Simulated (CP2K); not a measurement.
**GFN1-xTB run of InN2H5 (SMILES [NH2][InH][NH2])**

Aim: the energy change on altering one bond length of InN2H5 at GFN1-xTB, from 2 runs. 

The results are computed with CP2K 2026.2.

6 further runs of the same task are left out: 3 that didn't finish, 3 set aside as unsound or not needed. Runs told in other sessions of the task aren't counted.

### Step 1. The molecule

The species is InN2H5 (8 atoms), meant as a singlet with charge 0. SMILES: `[NH2][InH][NH2]`. The coordinates come from a PBE0-D4/def2-TZVP relaxation.

Bond lengths: N1–In2 2.018 Å, In2–N3 2.018 Å, N1–H4 1.008 Å, N1–H5 1.008 Å, In2–H6 1.703 Å, N3–H7 1.008 Å, N3–H8 1.008 Å. Angles: N1–In2–N3 112.7°, N1–In2–H6 123.6°, N3–In2–H6 123.6°, In2–N1–H4 119.3°, In2–N1–H5 119.7°, In2–N3–H7 119.7°, In2–N3–H8 119.3°, H4–N1–H5 109.6°, H7–N3–H8 109.6°.

### Step 2. A single-point energy at GFN1-xTB

Input file mol.inp:

```
&GLOBAL
  PROJECT mol
  RUN_TYPE ENERGY
  PRINT_LEVEL MEDIUM
&END GLOBAL

&FORCE_EVAL
  METHOD QS
  &DFT
    &QS
      METHOD XTB
      EPS_DEFAULT 1.0E-10
      &XTB
        GFN_TYPE 1
        CHECK_ATOMIC_CHARGES F
      &END XTB
    &END QS
    ! isolated system
    &POISSON
      PERIODIC NONE
      POISSON_SOLVER ANALYTIC
    &END POISSON
    ! SCF settings
    &SCF
      SCF_GUESS ATOMIC
      EPS_SCF 1.0E-07
      MAX_SCF 80
      ADDED_MOS 4
      &DIAGONALIZATION
        ALGORITHM STANDARD
      &END DIAGONALIZATION
      &MIXING
        METHOD DIRECT_P_MIXING
        ALPHA 0.4
      &END MIXING
      &SMEAR ON
        METHOD FERMI_DIRAC
        ELECTRONIC_TEMPERATURE [K] 300
      &END SMEAR
    &END SCF
    ! extra output
    &PRINT
      &MOMENTS
        PERIODIC F
        REFERENCE COM
        MAX_MOMENT 1
      &END MOMENTS
      &MO ON
        ENERGIES T
        OCCUPATION_NUMBERS T
        NDIGITS 6
        &EACH
          QS_SCF 0
        &END EACH
        ADD_LAST NUMERIC
      &END MO
      &HIRSHFELD OFF
      &END HIRSHFELD
    &END PRINT
  &END DFT
  &SUBSYS
    &CELL
      ABC 11.1 11.8 11
      PERIODIC NONE
    &END CELL
    &COORD
      N     -0.969700     0.858000    -1.127000
      In     0.248000     0.564800     0.455500
      N      0.742700    -1.375200     0.709600
      H     -1.482100     0.076800    -1.506600
      H     -1.538200     1.689200    -1.171800
      H      0.799000     1.819200     1.467500
      H      1.570900    -1.614700     1.231800
      H      0.629500    -2.018100    -0.059000
    &END COORD
    &TOPOLOGY
      &CENTER_COORDINATES
      &END CENTER_COORDINATES
    &END TOPOLOGY
  &END SUBSYS
&END FORCE_EVAL
```

Launch:

```console
$ OMP_NUM_THREADS=1 cp2k.psmp -i mol.inp > mol.out 2>&1
```

Output:

```text
CP2K| version string:                                       CP2K version 2026.2
[...]
 GLOBAL| Method name                                                        CP2K
[...]
 GLOBAL| Run type                                                         ENERGY
[...]
                             - Atoms:                                          8
[...]
                             - Spherical basis functions:                     27
[...]
 Number of electrons:                                                         18
[...]
     1 P_Mix/Diag. 0.40E+00    0.0     0.73631841       -10.4527117114 -1.05E+01
[...]
    13 DIIS/Diag.  0.91E-07    0.0     0.00000009       -10.5795804318 -3.87E-13
  *** SCF run converged in    13 steps ***
[...]
  Fermi energy:                                                -0.20957529288274
[...]
 TB_DIPOLE| Moment [Debye]          0.26135030       0.59660586       0.48161082
 TB_DIPOLE| Derivative [a.u.]       0.00000000       0.00000000       0.00000000
[...]
 ENERGY| Total FORCE_EVAL ( QS ) energy [hartree]            -10.579580431776034
[...]
```

It took 0.34 s on 1 thread of Arm Neoverse V1, shared host.

### Step 3. The distorted shape at the same level

Input file run.inp:

```
&global
 project run
 run_type ENERGY
 print_level MEDIUM
&end global

&force_eval
 method QS
 &dft
  charge 0
  multiplicity 1
  &qs
   method XTB
   eps_default 1.0E-10
   &xtb
    gfn_type 1
    check_atomic_charges F
   &end xtb
  &end qs
  &poisson
   periodic NONE
   poisson_solver ANALYTIC
  &end poisson
  &scf
   scf_guess ATOMIC
   eps_scf 1.0E-07
   max_scf 40
   &ot ON
    minimizer CG
    preconditioner FULL_SINGLE_INVERSE
   &end ot
   &outer_scf
    eps_scf 1.0E-07
    max_scf 10
   &end outer_scf
  &end scf
  &print
   &moments
    periodic F
    reference COM
    max_moment 1
   &end moments
   &mo_cubes
    nlumo 3
    nhomo -1
    write_cube F
   &end mo_cubes
   &hirshfeld OFF
   &end hirshfeld
  &end print
 &end dft
 &subsys
  &cell
   abc [angstrom] 12.1 11.9 12.2
   periodic NONE
  &end cell
  &coord
   N     -1.943841     1.092556    -2.392976
   In     0.248000     0.564800     0.455500
   N      0.742700    -1.375200     0.709600
   H     -2.456241     0.311356    -2.772576
   H     -2.512341     1.923756    -2.437776
   H      0.799000     1.819200     1.467500
   H      1.570900    -1.614700     1.231800
   H      0.629500    -2.018100    -0.059000
  &end coord
  &topology
   &center_coordinates
   &end center_coordinates
  &end topology
 &end subsys
&end force_eval
```

Launch:

```console
$ OMP_NUM_THREADS=1 cp2k.psmp run.inp > run.out
```

Output:

```text
CP2K| version string:                                       CP2K version 2026.2
[...]
 GLOBAL| Method name                                                        CP2K
[...]
 GLOBAL| Run type                                                         ENERGY
[...]
                             - Atoms:                                          8
[...]
                             - Spherical basis functions:                     27
[...]
 Number of electrons:                                                         18
[...]
     1 OT CG       0.80E-01    0.0     0.12916597       -10.2166096677 -1.02E+01
[...]
    29 OT CG       0.95E-01    0.0     0.00000008       -10.4768014826 -1.39E-13
  *** SCF run converged in    29 steps ***
[...]
 TB_DIPOLE| Moment [Debye]          2.36752585      -0.30553811       2.98265618
 TB_DIPOLE| Derivative [a.u.]       0.00000000       0.00000000       0.00000000
[...]
 ENERGY| Total FORCE_EVAL ( QS ) energy [hartree]            -10.476801482597818
[...]
```

It took 0.66 s on 1 thread of Arm Neoverse V1, shared host.

### Step 4. What came out

Level: GFN1-xTB.

| quantity | value |
| --- | --- |
| first shape: total energy | -10.57958 Eh |
| first shape: dipole moment (from atomic charges alone) | 0.81 D |
| first shape: HOMO energy | -9.64 eV |
| first shape: LUMO energy | -4.81 eV |
| first shape: HOMO–LUMO gap | 4.83 eV |
| first shape: dispersion energy | -4.57 kJ/mol |
| distorted shape: total energy | -10.47680 Eh |
| distorted shape: dipole moment (from atomic charges alone) | 3.82 D |
| distorted shape: HOMO energy | -8.80 eV |
| distorted shape: dispersion energy | -4.15 kJ/mol |
| energy change with the N1–In2 bond stretched from 2.018 to 3.633 Å | 2.797 eV |

With the N1–In2 bond stretched from 2.018 to 3.633 Å the energy rises by 2.80 eV (64 kcal/mol). The first shape isn't relaxed at this level, so the change isn't measured from a minimum. A restricted reference can't describe the breaking bond well at this length. The dipole (first shape) comes from point charges on the atoms alone, without atomic dipoles, so it is partial. The dipole (distorted shape) comes from point charges on the atoms alone, without atomic dipoles, so it is partial.
